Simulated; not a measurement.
# Cs2NbSi6: from a guess to a relaxed structure, part 3 of 3

Where does this trial cell of Cs2NbSi6 go when cell and atoms are let free?

DFT PBE, scalar-relativistic, plane waves, PAW.

### Step 4. Final relaxation

The end of the coarse run is made exact in the group found at a tolerance of 0.06 Å and reduced to its primitive cell.

input.yaml

```yaml
crystal:
  lattice:
    - [0.0, 4.6645945717, 4.6645945717]
    - [4.6645945717, 0.0, 4.6645945717]
    - [4.6645945717, 4.6645945717, 0.0]
  atoms:
    - { symbol: Cs, position: [0.75, 0.75, 0.75] }
    - { symbol: Cs, position: [0.25, 0.25, 0.25] }
    - { symbol: Nb, position: [0.5, 0.5, 0.5] }
    - { symbol: Si, position: [0.8058097772, 0.8058097772, 0.1941902228] }
    - { symbol: Si, position: [0.8058097772, 0.1941902228, 0.8058097772] }
    - { symbol: Si, position: [0.1941902228, 0.8058097772, 0.8058097772] }
    - { symbol: Si, position: [0.1941902228, 0.1941902228, 0.8058097772] }
    - { symbol: Si, position: [0.1941902228, 0.8058097772, 0.1941902228] }
    - { symbol: Si, position: [0.8058097772, 0.1941902228, 0.1941902228] }
basis:
  ecutwfc: 420
kpoints:
  mp_grid: { grid: [8, 8, 8] }
hamiltonian:
  xc: pbe
scf:
  occupations: { method: gaussian, width: 0.1 }
output:
  forces: true
  stress: true
  eigenvalues: true
relax:
  adjacent_minimum: "off"
  f_tol: 0.01
  max_steps: 80
  cell: { stress_tol: 0.05 }
```

Launch:

```sh
$ dft run input.yaml --threads 1 --pin off --max-ram 2560MiB --backend cpu --events-out ev --progress --plain --runs-dir out
```

Log:

```text
Warning: RAYON_NUM_THREADS=1 ignored (pool sized by the plan → 1); use --threads N
Engine: dft, aarch64-unknown-linux-gnu
Pseudopotentials: kind: paw
Pseudopotential: Cs, paw, valence charge 9, recommended cutoff 420 eV (normal), Cs.paw
Pseudopotential: Nb, paw, valence charge 13, recommended cutoff 420 eV (normal), Nb.paw
Pseudopotential: Si, paw, valence charge 4, recommended cutoff 420 eV (normal), Si.paw
Functional definition: PBE
  parameter kappa = 0.804
  parameter beta = 0.06672455060314922
  exchange = pbe_x(kappa = kappa, mu = beta*pi^2/3)
  correlation = pbe_c(beta = beta)
Crystal: 9 atoms, lattice volume = 202.989 Å³
Basis set: ecut = 420 eV, 3943 PW (Γ), exchange–correlation on 90×90×90 points (8 copies of the dense FFT grid, shifted against one another)
Bands: 37, of which v1, the nominal top of the filled ones, is band 28 counted from 1 (27 counted from 0)
Symmetry: 48 space group operations
Space group: Fm-3m (ITA 225), of the structure as read, at distance tolerance 5.9e-5 Å
k-points: 29 of 512
Non-local potential: Cs, projectors of the file, l = 0: 3, l = 1: 2, l = 2: 2, l = 3: 2
Non-local potential: Nb, projectors of the file, l = 0: 3, l = 1: 2, l = 2: 2, l = 3: 1
Non-local potential: Si, projectors of the file, l = 0: 2, l = 1: 2, l = 2: 2
PAW form: soft (Blöchl's): semilocal exchange-correlation on the pseudo side does not see the compensation charge
PAW one-centre angular grid: Cs, 194 points (default); XC on 64 Gauss nodes
PAW one-centre angular grid: Nb, 590 points (default); XC on 64 Gauss nodes
PAW one-centre angular grid: Si, 110 points (default); XC on 64 Gauss nodes
Initial density: superposition of atomic densities (neutral atoms: chi_scale 0, normalization atom), corrected by the library's trained network
Initial wavefunctions: pseudopotential atomic-orbital guess
Functional: x = pbe(κ = 0.804, μ = 0.2195149727645171), c = pbe(β = 0.06672455060314922)
SCF iter   1: F=—  HF=-19705.848095 eV  |F-HF|=—  |Δ(HF+E_count)|=         —  Δρ=5.30e-3  dr2=1.43e-1  ethr=1.77e-3  ⟨swp⟩=8.9  Hψ=5636  notcnv=0
preconditioner: auto → Kerker (q_TF=auto, 2.195 Å⁻¹)  [metal: Δε(μ)=0.054 eV  Ē_g=7.329 eV  σ=0.100 eV  W_gap=0.30  n_scr=26 (ndim 8)  ℏωp=17.1 eV  f_vac=0.000  D(μ)=2.83/eV (n_scr^D=14)]
SCF iter   2: F=—  HF=-19705.842867 eV  |F-HF|=—  |Δ(HF+E_count)|=   5.23e-3  Δρ=2.23e-3  dr2=1.74e-2  ethr=2.60e-4  ⟨swp⟩=1.0  Hψ=1305  notcnv=0  defer=2
SCF iter   3: F=—  HF=-19705.842348 eV  |F-HF|=—  |Δ(HF+E_count)|=   5.18e-4  Δρ=5.89e-4  dr2=1.20e-3  ethr=3.17e-5  ⟨swp⟩=1.7  Hψ=1024  notcnv=0  defer=2
SCF iter   4: F=—  HF=-19705.842371 eV  |F-HF|=—  |Δ(HF+E_count)|=   2.29e-5  Δρ=1.05e-4  dr2=3.90e-5  ethr=2.19e-6  ⟨swp⟩=2.1  Hψ=1481  notcnv=0  defer=2
SCF iter   5: F=—  HF=-19705.842296 eV  |F-HF|=—  |Δ(HF+E_count)|=   7.58e-5  Δρ=1.70e-5  dr2=8.34e-7  ethr=7.08e-8  ⟨swp⟩=2.0  Hψ=1595  notcnv=0  defer=2
SCF iter   6: F=—  HF=-19705.842296 eV  |F-HF|=—  |Δ(HF+E_count)|=   1.07e-7  Δρ=5.48e-6  dr2=1.30e-7  ethr=1.82e-10  ⟨swp⟩=10.3  Hψ=5104  notcnv=0
SCF iter   7: F=-19705.842296 eV  HF=-19705.842296 eV  |F-HF|=1.03e-9  |Δ(HF+E_count)|=   8.08e-9  Δρ=5.75e-7  dr2=1.62e-9  ethr=1.82e-10  ⟨swp⟩=3.8  Hψ=2811  notcnv=0
SCF 1 converged in 7 iterations: F = -19705.842296 eV  dr2 = 1.62e-9
relax step   1: F+E_penalty+E_count = -19705.84229563 eV  Δ(F+E_penalty+E_count) = +0.000e0 eV  max|allowed force component| = 2.047e-2 eV/Å  Δτ_max = 0.0000 Å  P = +0.203 GPa  Ω = 202.989 Å³  (7 SCF iters, dr2 threshold 1.00e-7 eV, accepted)
Crystal: 9 atoms, lattice volume = 204.266 Å³
Basis set: ecut = 420 eV, 4015 PW (Γ), exchange–correlation on 90×90×90 points (8 copies of the dense FFT grid, shifted against one another)
Initial density: handed on by an earlier stage of this run
Initial wavefunctions: those handed on with the density
iter 1 solved again at ethr=2.37e-7 eV; its pass at ethr=3.10e-3 eV (dr2=1.30e-4 eV) is discarded
SCF iter   1: F=—  HF=-19705.842830 eV  |F-HF|=—  |Δ(HF+E_count)|=         —  Δρ=3.07e-4  dr2=1.72e-4  ethr=2.37e-7  ⟨swp⟩=2.9  Hψ=5235  notcnv=0
preconditioner: auto → Kerker (q_TF=auto, 2.192 Å⁻¹)  [metal: Δε(μ)=0.073 eV  Ē_g=7.329 eV  σ=0.100 eV  W_gap=0.39  n_scr=26 (ndim 8)  ℏωp=17.0 eV  f_vac=0.000  D(μ)=2.82/eV (n_scr^D=14)]
SCF iter   2: F=—  HF=-19705.842807 eV  |F-HF|=—  |Δ(HF+E_count)|=   2.34e-5  Δρ=1.82e-4  dr2=6.20e-5  ethr=2.37e-7  ⟨swp⟩=1.1  Hψ=1076  notcnv=0
SCF iter   3: F=—  HF=-19705.842723 eV  |F-HF|=—  |Δ(HF+E_count)|=   8.39e-5  Δρ=2.06e-5  dr2=1.16e-6  ethr=1.13e-7  ⟨swp⟩=2.1  Hψ=1437  notcnv=0
SCF iter   4: F=—  HF=-19705.842723 eV  |F-HF|=—  |Δ(HF+E_count)|=   7.86e-8  Δρ=6.79e-6  dr2=1.76e-7  ethr=2.10e-9  ⟨swp⟩=2.4  Hψ=1664  notcnv=0
iter 5 did not close the SCF: its close was put off for the readings that it lacked (scf_convergence_deferred on its scf_iter line)
SCF iter   5: F=-19705.842723 eV  HF=-19705.842723 eV  |F-HF|=3.09e-9  |Δ(HF+E_count)|=   2.02e-8  Δρ=1.53e-6  dr2=7.14e-9  ethr=3.19e-10  ⟨swp⟩=2.2  Hψ=1715  notcnv=0
SCF iter   6: F=-19705.842723 eV  HF=-19705.842723 eV  |F-HF|=5.09e-11  |Δ(HF+E_count)|=  3.64e-11  Δρ=2.36e-7  dr2=1.65e-10  ethr=1.30e-11  ⟨swp⟩=2.5  Hψ=3279  notcnv=0
SCF 2 converged in 6 iterations: F = -19705.842723 eV  dr2 = 1.65e-10
relax step   2: F+E_penalty+E_count = -19705.84272270 eV  Δ(F+E_penalty+E_count) = -4.271e-4 eV  max|allowed force component| = 5.688e-3 eV/Å  Δτ_max = 0.0040 Å  P = -0.111 GPa  Ω = 204.266 Å³  energy of the carried Pulay correction = -1.105e-4 eV  (6 SCF iters, dr2 threshold 1.03e-7 eV, accepted)
Crystal: 9 atoms, lattice volume = 203.840 Å³
iter 1 solved again at ethr=2.61e-8 eV; its pass at ethr=3.10e-3 eV (dr2=1.44e-5 eV) is discarded
SCF iter   1: F=—  HF=-19705.842934 eV  |F-HF|=—  |Δ(HF+E_count)|=         —  Δρ=1.01e-4  dr2=1.92e-5  ethr=2.61e-8  ⟨swp⟩=2.9  Hψ=5229  notcnv=0
preconditioner: auto → Kerker (q_TF=auto, 2.193 Å⁻¹)  [metal: Δε(μ)=0.078 eV  Ē_g=7.333 eV  σ=0.100 eV  W_gap=0.41  n_scr=26 (ndim 8)  ℏωp=17.1 eV  f_vac=0.000  D(μ)=2.81/eV (n_scr^D=14)]
SCF iter   2: F=—  HF=-19705.842931 eV  |F-HF|=—  |Δ(HF+E_count)|=   2.72e-6  Δρ=5.92e-5  dr2=6.37e-6  ethr=2.61e-8  ⟨swp⟩=1.3  Hψ=1083  notcnv=0
SCF iter   3: F=—  HF=-19705.842930 eV  |F-HF|=—  |Δ(HF+E_count)|=   1.11e-6  Δρ=7.90e-6  dr2=1.73e-7  ethr=1.16e-8  ⟨swp⟩=2.3  Hψ=1544  notcnv=0
iter 4 did not close the SCF: its close was put off for the readings that it lacked (scf_convergence_deferred on its scf_iter line)
SCF iter   4: F=-19705.842930 eV  HF=-19705.842930 eV  |F-HF|=7.45e-9  |Δ(HF+E_count)|=   1.62e-8  Δρ=2.16e-6  dr2=1.79e-8  ethr=3.14e-10  ⟨swp⟩=2.6  Hψ=1768  notcnv=0
iter 5 did not close the SCF: its close was put off for the readings that it lacked (scf_convergence_deferred on its scf_iter line)
SCF iter   5: F=-19705.842930 eV  HF=-19705.842930 eV  |F-HF|=2.33e-10  |Δ(HF+E_count)|=   2.06e-9  Δρ=4.43e-7  dr2=6.48e-10  ethr=3.26e-11  ⟨swp⟩=2.1  Hψ=1609  notcnv=0
SCF iter   6: F=-19705.842930 eV  HF=-19705.842930 eV  |F-HF|=0.00e0  |Δ(HF+E_count)|=  7.28e-12  Δρ=5.65e-8  dr2=7.13e-12  ethr=1.18e-12  ⟨swp⟩=1.7  Hψ=3060  notcnv=0
SCF 3 converged in 6 iterations: F = -19705.842930 eV  dr2 = 7.13e-12
relax step   3: F+E_penalty+E_count = -19705.84292973 eV  Δ(F+E_penalty+E_count) = -2.070e-4 eV  max|allowed force component| = 7.592e-4 eV/Å  Δτ_max = 0.0012 Å  P = -0.004 GPa  Ω = 203.840 Å³  energy of the carried Pulay correction = -7.365e-5 eV  (6 SCF iters, dr2 threshold 3.06e-8 eV, accepted)
Initial wavefunctions: pseudopotential atomic-orbital guess (no wavefunctions were taken with the density)
iter 1 solved again at ethr=6.34e-6 eV; its pass at ethr=3.10e-3 eV (dr2=3.49e-3 eV) is discarded
SCF iter   1: F=—  HF=-19705.843092 eV  |F-HF|=—  |Δ(HF+E_count)|=         —  Δρ=4.73e-6  dr2=1.95e-8  ethr=6.34e-6  ⟨swp⟩=2.2  Hψ=7487  notcnv=0
eigensolver tolerance schedule: the retry pair's looser diagonalisation over-reported the residual by 179211.51 of it (diagonalisation noise at an unbounded share of the residual, at the tolerance the schedule requests for it); recorded, not acted on — ethr = c·dr2/N_el stays at c = 1.0e-1
preconditioner: auto → Kerker (q_TF=auto, 2.193 Å⁻¹)  [metal: Δε(μ)=0.077 eV  Ē_g=7.333 eV  σ=0.100 eV  W_gap=0.41  n_scr=26 (ndim 8)  ℏωp=17.1 eV  f_vac=0.000  D(μ)=2.81/eV (n_scr^D=14)]
SCF iter   2: F=—  HF=-19705.843014 eV  |F-HF|=—  |Δ(HF+E_count)|=   7.74e-5  Δρ=1.61e-6  dr2=2.76e-9  ethr=3.54e-11  ⟨swp⟩=3.9  Hψ=2994  notcnv=0
SCF iter   3: F=—  HF=-19705.843014 eV  |F-HF|=—  |Δ(HF+E_count)|=   2.03e-9  Δρ=1.09e-6  dr2=1.27e-9  ethr=5.03e-12  ⟨swp⟩=1.0  Hψ=1073  notcnv=0
iter 4 did not close the SCF: its close was put off for the readings that it lacked (scf_convergence_deferred on its scf_iter line)
SCF iter   4: F=-19705.843014 eV  HF=-19705.843014 eV  |F-HF|=3.64e-12  |Δ(HF+E_count)|=   1.78e-9  Δρ=6.43e-8  dr2=1.08e-11  ethr=2.30e-12  ⟨swp⟩=2.1  Hψ=1668  notcnv=0
iter 5 did not close the SCF: its close was put off for the readings that it lacked (scf_convergence_deferred on its scf_iter line)
SCF iter   5: F=-19705.843014 eV  HF=-19705.843014 eV  |F-HF|=1.09e-11  |Δ(HF+E_count)|=  1.09e-11  Δρ=1.68e-8  dr2=1.09e-12  ethr=1.00e-12  ⟨swp⟩=1.0  Hψ=1073  notcnv=0
iter 6 did not close the SCF: its close was put off for the readings that it lacked (scf_convergence_deferred on its scf_iter line)
SCF iter   6: F=-19705.843014 eV  HF=-19705.843014 eV  |F-HF|=0.00e0  |Δ(HF+E_count)|=  1.09e-11  Δρ=4.69e-9  dr2=6.47e-14  ethr=1.00e-12  ⟨swp⟩=1.0  Hψ=1073  notcnv=0
iter 7 did not close the SCF: its close was put off for the readings that it lacked (scf_convergence_deferred on its scf_iter line)
SCF iter   7: F=-19705.843014 eV  HF=-19705.843014 eV  |F-HF|=3.64e-12  |Δ(HF+E_count)|=  3.64e-12  Δρ=2.81e-9  dr2=1.98e-14  ethr=1.00e-12  ⟨swp⟩=1.0  Hψ=1073  notcnv=0
SCF iter   8: F=-19705.843014 eV  HF=-19705.843014 eV  |F-HF|=1.09e-11  |Δ(HF+E_count)|=  7.28e-12  Δρ=1.34e-9  dr2=4.07e-15  ethr=1.00e-12  ⟨swp⟩=3.0  Hψ=2679  notcnv=0
SCF 4 converged in 8 iterations: F = -19705.843014 eV  dr2 = 4.07e-15
relax step   4: F+E_penalty+E_count = -19705.84301432 eV  Δ(F+E_penalty+E_count) = -8.459e-5 eV  max|allowed force component| = 7.405e-4 eV/Å  Δτ_max = 0.0000 Å  P = -0.003 GPa  Ω = 203.840 Å³  stress off target by 3.11e-3 GPa  SCF on the basis re-selected at this cell (its energy is not comparable with the rows above)  (8 SCF iters)
basis re-selected at this cell: Δ(F+E_penalty+E_count) = -8.459e-5 eV, ΔP = +0.001 GPa vs the last step (what re-selecting the basis moved, of the pressure what is left beyond the Pulay correction that the steps carried, after the strain that the cell walked since its last selection, with what the two solves' SCF thresholds leave and, on support functions, any second-order correction that the steps lacked; it is no measure of the basis error at this ecutwfc). This SCF's stress stands 3.11e-3 GPa from its target on what of the cell is left free (relax.cell.stress_tol is 5.00e-2 GPa) and its largest allowed force component is 7.41e-4 eV/Å (relax.f_tol is 1.00e-2 eV/Å): within both
SCF converged after 8 iterations
Free energy (F): -19705.843014 eV
Harris-Foulkes:  -19705.843014 eV  (|F-HF|=1.09e-11)
Internal energy: -19705.828972 eV  (E = F + TS)
E sigma→0 (E₀):  -19705.835993 eV
Entropy (-TS):   -0.014042 eV (-1.560 meV/atom)
Fermi energy:    8.671234 eV
--- Per-component energies (eV) ---
  E_band       = -134.011074
  E_kinetic    = 916.615446
  E_local      = -1586.124526  (includes V_loc(G=0)·N_el)
  E_nonlocal   = 335.312896
  E_hartree    = 553.656520
  E_xc         = -855.174074
  E_vxc        = -746.343023  (∫ρ·V_xc dr)
  E_paw        = -16280.866542  (= ΣΔE_a)
  E_vpaw       = -160.784949  (= ΣTr[D̂ρ^β])
  E_aug_tail   = 0.000042  (compensation charges beyond the density's cutoff)
  E_ewald      = -2789.248733
  E_smearing   = -0.014042  (= −TS)
  E_closure    = 0.000000  (closes the sum)
  Σ components = -19705.843014   (vs F -19705.843014, Δ=0.00e0)
--- Forces (eV/Å), atoms counted from 1 ---
  atom   1  Cs     0.00000000    -0.00000000    -0.00000000
  atom   2  Cs    -0.00000000     0.00000000     0.00000000
  atom   3  Nb     0.00000000     0.00000000    -0.00000000
  atom   4  Si    -0.00000000     0.00000000     0.00074053
  atom   5  Si     0.00000000     0.00074053     0.00000000
  atom   6  Si     0.00074053     0.00000000     0.00000000
  atom   7  Si    -0.00000000    -0.00000000    -0.00074053
  atom   8  Si    -0.00000000    -0.00074053    -0.00000000
  atom   9  Si    -0.00074053    -0.00000000     0.00000000
  max |Σ_I F_I| component: 6.99e-17 eV/Å
--- Stress (GPa, compression-positive) ---
       -0.003114      -0.000000       0.000000
       -0.000000      -0.003114      -0.000000
        0.000000      -0.000000      -0.003114
  P = ⅓ Tr σ = -0.0031 GPa (-0.031 kbar)
--- Band table (eV; the first three rows and the last of 29) ---
  k-point 0: bands = ["-46.4738", "-22.5022", "-22.5022", "-22.5022", "-12.5261", "-12.4275", "-3.0848", "-0.2222", "-0.2222", "-0.2222", "-0.0923", "-0.0923", "-0.0923", "1.2831", "1.2831", "1.2831", "3.4096", "3.4096", "3.7458", "6.7913", "6.7913", "6.7913", "6.9403", "6.9403", "6.9403", "9.0304", "9.0304", "9.0304", "9.3675", "9.3675", "10.1640", "10.1640", "10.1640", "11.0627", "13.0142", "13.0142", "13.0282"]
  k-point 1: bands = ["-46.4738", "-22.5022", "-22.5022", "-22.5022", "-12.5217", "-12.4307", "-3.1135", "-0.4341", "-0.3200", "-0.3200", "-0.0383", "-0.0383", "0.1756", "1.2576", "1.3483", "1.3483", "3.4783", "3.4783", "3.9976", "6.5212", "6.7304", "6.7304", "6.7625", "6.9064", "6.9064", "8.7691", "8.7691", "9.0406", "9.4741", "9.4741", "10.2056", "10.2471", "10.2471", "11.2995", "12.7402", "12.9547", "12.9547"]
  k-point 2: bands = ["-46.4738", "-22.5022", "-22.5022", "-22.5022", "-12.5096", "-12.4402", "-3.1791", "-0.6328", "-0.4535", "-0.4535", "-0.0107", "-0.0107", "0.4356", "1.3530", "1.5178", "1.5178", "3.6409", "3.6409", "4.5556", "6.0839", "6.2652", "6.5994", "6.5994", "6.8035", "6.8035", "8.2820", "8.2820", "8.9305", "9.7558", "9.7558", "10.3172", "10.4192", "10.4192", "11.4783", "12.5259", "12.6236", "12.6236"]
  k-point 28: bands = ["-46.4738", "-22.5022", "-22.5022", "-22.5022", "-12.4716", "-12.4716", "-3.3484", "-1.1742", "-0.5898", "-0.5898", "0.3626", "0.4356", "0.4969", "1.6756", "1.6756", "1.9943", "3.2927", "3.8509", "5.7114", "5.7114", "5.9068", "6.1516", "6.4265", "7.0958", "7.0958", "8.1692", "8.2954", "8.2954", "9.2149", "9.2149", "9.2581", "9.6769", "9.9915", "11.5747", "11.6740", "11.6740", "12.3787"]
--- Relaxed structure (3 steps of the walk, 3 accepted, 1 SCFs on fresh bases) ---
  F+E_penalty+E_count = -19705.84301432 eV   max|allowed force component| = 7.405e-4 eV/Å   (the final SCF, on the basis selected at the relaxed cell)
  cell:  # Å, volume = 203.8397 Å³
    - [1.7833802115134566e-34, 4.671104408904457, 4.671104408904457]
    - [4.671104408904457, 2.0699948883638345e-35, 4.671104408904457]
    - [4.671104408904457, 4.671104408904457, -4.776911280839618e-36]
  atoms:
    - { symbol: Cs, position: [0.7499999999999999, 0.7499999999999999, 0.7499999999999999] }
    - { symbol: Cs, position: [0.25, 0.25, 0.25] }
    - { symbol: Nb, position: [0.5, 0.5, 0.5] }
    - { symbol: Si, position: [0.8061141215281818, 0.8061141215281818, 0.19388587847181815] }
    - { symbol: Si, position: [0.8061141215281818, 0.19388587847181815, 0.8061141215281817] }
    - { symbol: Si, position: [0.19388587847181815, 0.8061141215281818, 0.8061141215281817] }
    - { symbol: Si, position: [0.193885878471818, 0.193885878471818, 0.806114121528182] }
    - { symbol: Si, position: [0.19388587847181804, 0.806114121528182, 0.19388587847181804] }
    - { symbol: Si, position: [0.806114121528182, 0.19388587847181804, 0.19388587847181804] }
```

Wall time 53 s (1 thread of Arm Neoverse V2, shared host); peak memory 0.55 GiB.

Step by step:

| step | E - E(step 1) (eV/cell) | largest force component (eV/Å) | pressure (GPa) | volume (Å³) |
| --- | --- | --- | --- | --- |
| 1 | 0.0000 | 0.0205 | 0.20 | 202.99 |
| 2 | -0.0004 | 0.0057 | -0.11 | 204.27 |
| 3 | -0.0006 | 0.0008 | 0.00 | 203.84 |
| 4 | -0.0007 | 0.0007 | 0.00 | 203.84 |

Step 1 is the start. Step 4 repeats the geometry before it on a plane-wave basis chosen anew for that cell, so its energy need not be comparable with the rows above.

Lengths and angles in the start's conventional setting:

|  | before | after | change |
| --- | --- | --- | --- |
| a (Å) | 9.329 | 9.342 | +0.1 % |
| b (Å) | 9.329 | 9.342 | +0.1 % |
| c (Å) | 9.329 | 9.342 | +0.1 % |
| volume (Å³/atom) | 22.55 | 22.65 | +0.4 % |
| shortest distance (Å) | 2.562 | 2.562 | 0.0 % |
| space group (0.01 Å) | Fm-3m | Fm-3m | same |

Forces and stress were held to the start's 48 operations: a distortion of lower symmetry was not tested.

### Step 5. Changed: occupations.method fermi_dirac, occupations.width 0.3

input.yaml

```yaml
crystal:
  lattice:
    - [0.0, 4.6711044089, 4.6711044089]
    - [4.6711044089, 0.0, 4.6711044089]
    - [4.6711044089, 4.6711044089, 0.0]
  atoms:
    - { symbol: Cs, position: [0.75, 0.75, 0.75] }
    - { symbol: Cs, position: [0.25, 0.25, 0.25] }
    - { symbol: Nb, position: [0.5, 0.5, 0.5] }
    - { symbol: Si, position: [0.8061141215, 0.8061141215, 0.1938858785] }
    - { symbol: Si, position: [0.8061141215, 0.1938858785, 0.8061141215] }
    - { symbol: Si, position: [0.1938858785, 0.8061141215, 0.8061141215] }
    - { symbol: Si, position: [0.1938858785, 0.1938858785, 0.8061141215] }
    - { symbol: Si, position: [0.1938858785, 0.8061141215, 0.1938858785] }
    - { symbol: Si, position: [0.8061141215, 0.1938858785, 0.1938858785] }
basis:
  ecutwfc: 420
kpoints:
  mp_grid: { grid: [8, 8, 8] }
hamiltonian:
  xc: pbe
scf:
  occupations: { method: fermi_dirac, width: 0.3 }
output:
  forces: true
  eigenvalues: true
  stress: true
```

Launch:

```sh
$ dft run input.yaml --threads 1 --pin off --max-ram 2560MiB --backend cpu --events-out ev --progress --plain --runs-dir out
```

Log, cut to the lines that bear on the results:

```text
Warning: RAYON_NUM_THREADS=1 ignored (pool sized by the plan → 1); use --threads N
band count auto-derived: 41 (N_el = 55.0; filled up to band 28; 37 by the electrons, moments and atoms)
[...]
[... 3 set-up lines as earlier in the session ...]
[...]
  atom   5  Si     0.00000000     0.08852349     0.00000000
  atom   6  Si     0.08852349    -0.00000000     0.00000000
  atom   7  Si    -0.00000000    -0.00000000    -0.08852349
  atom   8  Si     0.00000000    -0.08852349    -0.00000000
[...]
--- Stress (GPa, compression-positive) ---
        0.488881       0.000000       0.000000
        0.000000       0.488881       0.000000
        0.000000      -0.000000       0.488881
  P = ⅓ Tr σ = 0.4889 GPa (4.889 kbar)
--- Band table (eV; the first three rows and the last of 29) ---
[...]
```

It took 13 s on 1 thread of Arm Neoverse V2, shared host; peak memory 0.53 GiB.

```csv
run,ending,energy change,pressure (GPa),gap (eV),force (eV/Å),cycles,time
step 4,converged,0,0.0,0.00,0.00,-,53 s
variant,converged,+5.9 meV/atom (σ→0),0.5,0.00,0.09,7,13 s
```

Changing the smearing moves the energy by +5.9 meV/atom (σ→0 values), and the pressure goes from 0.0 to 0.5 GPa and the largest force goes from 0.00 to 0.09 eV/Å. The variant is not converged in its settings.

### Step 6. Summary of results

What follows sums up all 3 parts. Changes of volume or cell count from the first structure of part 1.

| quantity | value |
| --- | --- |
| symmetry at the end (tolerance 0.05 Å) | space group Fm-3m (No. 225) |
| conventional cell | a = 9.342 Å, b = 9.342 Å, c = 9.342 Å, α = 90.00°, β = 90.00°, γ = 90.00° |
| volume | 22.65 Å³/atom |
| energy over the elements | +0.31 eV/atom |
| gap on the mesh | none (metal) |

The symmetry goes from space group R-3 (No. 148) to space group Fm-3m (No. 225), and the volume per atom shrinks by 28.8 % from the first guess. With a positive formation energy it can't be a ground state. No finished test with a distortion of lower symmetry is shown, so the end may be a saddle point.
